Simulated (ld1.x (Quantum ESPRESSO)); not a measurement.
# A PAW potential for calcium, from input to tests

Aim: build the potential from the settings below, then test how well it stands in for the atom: other configurations, scattering, ghost states and the plane-wave cutoff that it needs.

The numbers are computed with ld1.x (Quantum ESPRESSO) 7.5 (LDA (PZ), scalar-relativistic, spin-unpolarised reference atom).

## (1) The design

The settings as typed:

```json
{"element": "calcium (Ca, Z = 20)", "type": "PAW", "frozen core": "[Ne]", "valence charge": "10", "reference configuration": "3s2 3p6 3d1 4s1 4p0", "partial waves": "3s (bound): rcut 1.70, rcutus 2.00 bohr; 4s (bound): rcut 1.70, rcutus 2.00 bohr; 3p (bound): rcut 2.10, rcutus 2.30 bohr; 4p (bound, empty): rcut 2.10, rcutus 2.30 bohr; 3d (bound): rcut 2.75, rcutus 2.90 bohr; 3d channel at 1.85 Ry: rcut 2.75, rcutus 2.90 bohr", "local potential": "all-electron potential smoothed inside 1.60 bohr (lloc = -2)", "core correction": "Bessel-smoothed model core inside 1.65 bohr", "augmentation charge": "BESSEL, radius 1.35 bohr"}
```

The nodes and maxima of the atom's own shells, from an earlier all-electron run, set the scale for the radii.

All-electron outer shells of the reference configuration (LDA (PZ), scalar-relativistic, ld1.x):

| shell | level (eV) | outermost node (bohr) | outermost maximum (bohr) |
| --- | --- | --- | --- |
| 2s | -410.42 | 0.10 | 0.30 |
| 2p | -331.93 | – | 0.25 |
| 3s | -44.44 | 0.45 | 0.99 |
| 3p | -25.74 | 0.42 | 1.06 |
| 4s | -3.41 | 1.45 | 3.46 |
| 4p | -1.27 | 1.66 | 4.73 |
| 3d | -0.86 | – | 1.39 |

## (2) Generation

Ca.in

```
 &input
   title='Ca', zed=20., rel=1, dft='PZ', iswitch=3,
   config='[Ar] 3d1 4s1 4p0',
   nld=3, rlderiv=3.15, eminld=-5.0, emaxld=5.0, deld=0.02
 /
 &inputp
   pseudotype=3, lpaw=.true., tm=.true., lloc=-2, rcloc=1.60,
   nlcc=.true., new_core_ps=.true., rcore=1.65,
   which_augfun='BESSEL', rmatch_augfun=1.35,
   file_pseudopw='Ca.UPF', file_wfcaegen='ae.wfc', file_wfcncgen='nc.wfc', file_beta='beta', file_chi='chi', file_wfcusgen='us.wfc'
 /
6
3S  1  0   2.00   0.00  1.70  2.00  0.0
4S  2  0   1.00   0.00  1.70  2.00  0.0
3P  2  1   6.00   0.00  2.10  2.30  0.0
4P  3  1   0.00   0.00  2.10  2.30  0.0
3D  3  2   1.00   0.00  2.75  2.90  0.0
3D  3  2   0.00   1.85  2.75  2.90  0.0
 &test
   configts(1)='3s2 3p6 3d1 4s1 4p0'
 /
```

Started as:

```sh
$ ld1.x < Ca.in > Ca.out
```

Output in Ca.out (without the banner and most projector matrices):

```text
     Program LD1 v.7.5
     --------------------------- All-electron run ----------------------------

     Ca
     scalar relativistic calculation

     atomic number is 20.00
     dft =PZ   lsd =0 sic =0 latt =0  beta=0.20 tr2=1.0E-14
     Exchange-correlation= PZ
                           (   1   1   0   0   0   0   0)
     mesh =1169 r(mesh) =  99.90979 a.u. xmin = -7.00 dx = 0.01250
     1 Ry =  13.60569312 eV, c = 137.03599908

     n l     nl                  e(Ry)          e(Ha)          e(eV)
     1 0     1S 1( 2.00)      -289.2783      -144.6392     -3935.8322
     2 0     2S 1( 2.00)       -30.1650       -15.0825      -410.4152
     2 1     2P 1( 6.00)       -24.3965       -12.1983      -331.9313
     3 0     3S 1( 2.00)        -3.2665        -1.6333       -44.4435
     3 1     3P 1( 6.00)        -1.8920        -0.9460       -25.7416
     3 2     3D 1( 1.00)        -0.0630        -0.0315        -0.8567
     4 0     4S 1( 1.00)        -0.2504        -0.1252        -3.4072
     4 1     4P 1( 0.00)        -0.0931        -0.0465        -1.2661

     final scf error:  5.1E-15 reached in  23 iterations

     Etot =   -1357.213058 Ry,    -678.606529 Ha,  -18465.824363 eV

     Ekin =    1365.556642 Ry,     682.778321 Ha,   18579.344612 eV
     Encl =   -3229.941944 Ry,   -1614.970972 Ha,  -43945.598897 eV
     Eh   =     575.953711 Ry,     287.976856 Ha,    7836.249448 eV
     Exc  =     -68.781467 Ry,     -34.390733 Ha,    -935.819526 eV

     normalization and overlap integrals

     s(1S/1S) =  1.000000  <r> =   0.0770  <r2> =    0.0080  r(max) =   0.0506
     s(2S/2S) =  1.000000  <r> =   0.3655  <r2> =    0.1582  r(max) =   0.3025
     s(2P/2P) =  1.000000  <r> =   0.3283  <r2> =    0.1334  r(max) =   0.2477
     s(3S/3S) =  1.000000  <r> =   1.1659  <r2> =    1.5740  r(max) =   0.9918
     s(3P/3P) =  1.000000  <r> =   1.2902  <r2> =    1.9751  r(max) =   1.0558
     s(3D/3D) =  1.000001  <r> =   3.2832  <r2> =   16.1098  r(max) =   1.3899
     s(4S/4S) =  1.000000  <r> =   4.2086  <r2> =   20.4631  r(max) =   3.4617
     s(4P/4P) =  1.000000  <r> =   5.8868  <r2> =   40.5365  r(max) =   4.7316

     ------------------------ End of All-electron run ------------------------

     --------------------- Generating PAW atomic setup --------------------

      Generating local potential from pseudized AE potential:
      Matching radius rcloc =   1.6000
      Enforcing V''(0)=0 (lloc=-2)

      Local pseudo, rcloc= 1.615 Estimated cut-off energy=    12.05 Ry

      Computing core charge for nlcc:

       r > 1.66 : true rho core
      Core charge pseudized with two Bessel functions
      Integrated core pseudo-charge :   0.01
      Wfc-us  3S rcutus= 2.022  Estimated cut-off energy=    13.32 Ry
      Wfc-us  4S rcutus= 2.022  Estimated cut-off energy=    27.45 Ry
      Wfc-us  3P rcutus= 2.292  Estimated cut-off energy=    16.16 Ry
      Wfc-us  4P rcutus= 2.292  Estimated cut-off energy=    30.62 Ry
      Wfc-us  3D rcutus= 2.870  Estimated cut-off energy=    13.72 Ry
      Wfc-us  3D rcutus= 2.870  Estimated cut-off energy=    13.37 Ry

     Required augmentation: BESSEL   radius:    1.350000
     Suggested rho cutoff for augmentation:  54.03 Ry

     Estimated PAW energy = -129.863653 Ryd

     The PAW screened D coefficients
     0.37744     0.72041     0.00000     0.00000     0.00000     0.00000
     0.72041     0.20689     0.00000     0.00000     0.00000     0.00000
     0.00000     0.00000    -1.30834    -0.04033     0.00000     0.00000
     0.00000     0.00000    -0.04033    -0.17630     0.00000     0.00000
     0.00000     0.00000     0.00000     0.00000    -0.17541     0.06403
     0.00000     0.00000     0.00000     0.00000     0.06403     0.32421

     The PAW descreened D coefficients (US)
     0.45286    -0.41748     0.00000     0.00000     0.00000     0.00000
    -0.41748    -0.54937     0.00000     0.00000     0.00000     0.00000
     0.00000     0.00000     2.21512    -0.53706     0.00000     0.00000
     0.00000     0.00000    -0.53706    -0.74612     0.00000     0.00000
     0.00000     0.00000     0.00000     0.00000     2.02634     1.82326
     0.00000     0.00000     0.00000     0.00000     1.82326     1.21563

     ------------------- End of pseudopotential generation -------------------

     [... the all-electron block is printed once more ...]


     Computing logarithmic derivative in   3.15200
     Computing logarithmic derivative in   3.15200
     Computing the partial wave expansion
     R is outside the sphere for l=    0 j= 0.00
     R is outside the sphere for l=    0 j= 0.00
     R is outside the sphere for l=    1 j= 0.00
     R is outside the sphere for l=    1 j= 0.00
     R is outside the sphere for l=    2 j= 0.00
     R is outside the sphere for l=    2 j= 0.00

     ---------------------- Testing the pseudopotential ----------------------

     Ca
     scalar relativistic calculation

     atomic number is 20.00   valence charge is 10.00
     dft = SLA  PZ   NOGX NOGC   lsd =0 sic =0 latt =0  beta=0.20 tr2=1.0E-14
     mesh =1169 r(mesh) =  99.90979 xmin = -7.00 dx = 0.01250

     n l     nl             e AE (Ry)        e PS (Ry)    De AE-PS (Ry)
     1 0     3S   1( 2.00)       -3.26654       -3.26654        0.00001
     2 1     3P   1( 6.00)       -1.89197       -1.89198        0.00001
     3 2     3D   1( 1.00)       -0.06297       -0.06298        0.00001
     2 0     4S   1( 1.00)       -0.25042       -0.25043        0.00001
     3 1     4P   1( 0.00)       -0.09306       -0.09306        0.00001

     eps = 2.5E-16  iter =  9

     Etot =   -1357.213058 Ry,    -678.606529 Ha,  -18465.824363 eV
     Etotps =  -129.863635 Ry,     -64.931818 Ha,   -1766.884772 eV

     Ekin =      89.744759 Ry,      44.872379 Ha,    1221.039646 eV
     Encl =    -209.142490 Ry,    -104.571245 Ha,   -2845.528538 eV
     Ehrt =      58.315578 Ry,      29.157789 Ha,     793.423858 eV
     Ecxc =     -68.781482 Ry,     -34.390741 Ha,    -935.819738 eV
     (Ecc =      -0.002443 Ry,      -0.001221 Ha,      -0.033238 eV)

     ---------------------- End of pseudopotential test ----------------------
```

Run time: 6.4 s. Hardware: 1 thread, shared host. (Generation and the later configuration tests together.)

All-electron and pseudo partial waves u(r) = r·R(r), from the program's wave files:

```
r (bohr)    3s AE   3s PS
   0.145  -0.2661  0.2544
   0.290  -0.4980  0.4909
   0.435  -0.0618  0.6937
   0.580   0.4508  0.8504
   0.725   0.8089  0.9536
   0.870   0.9868  1.0013
   1.015   1.0263  0.9969
   1.160   0.9783  0.9482
   1.305   0.8838  0.8666
   1.450   0.7705  0.7646
   1.595   0.6552  0.6548
   1.740   0.5472  0.5479
   1.885   0.4509  0.4511
   2.030   0.3677  0.3677
   2.175   0.2974  0.2974
   2.320   0.2390  0.2390
   2.465   0.1911  0.1911
   2.610   0.1521  0.1521
   2.755   0.1207  0.1207
   2.900   0.0955  0.0955
   3.045   0.0754  0.0754
   3.190   0.0594  0.0594
   3.335   0.0467  0.0467
   3.480   0.0367  0.0367
   3.625   0.0288  0.0288
   3.770   0.0225  0.0225
```

(Part 1 of 2 ends here.)
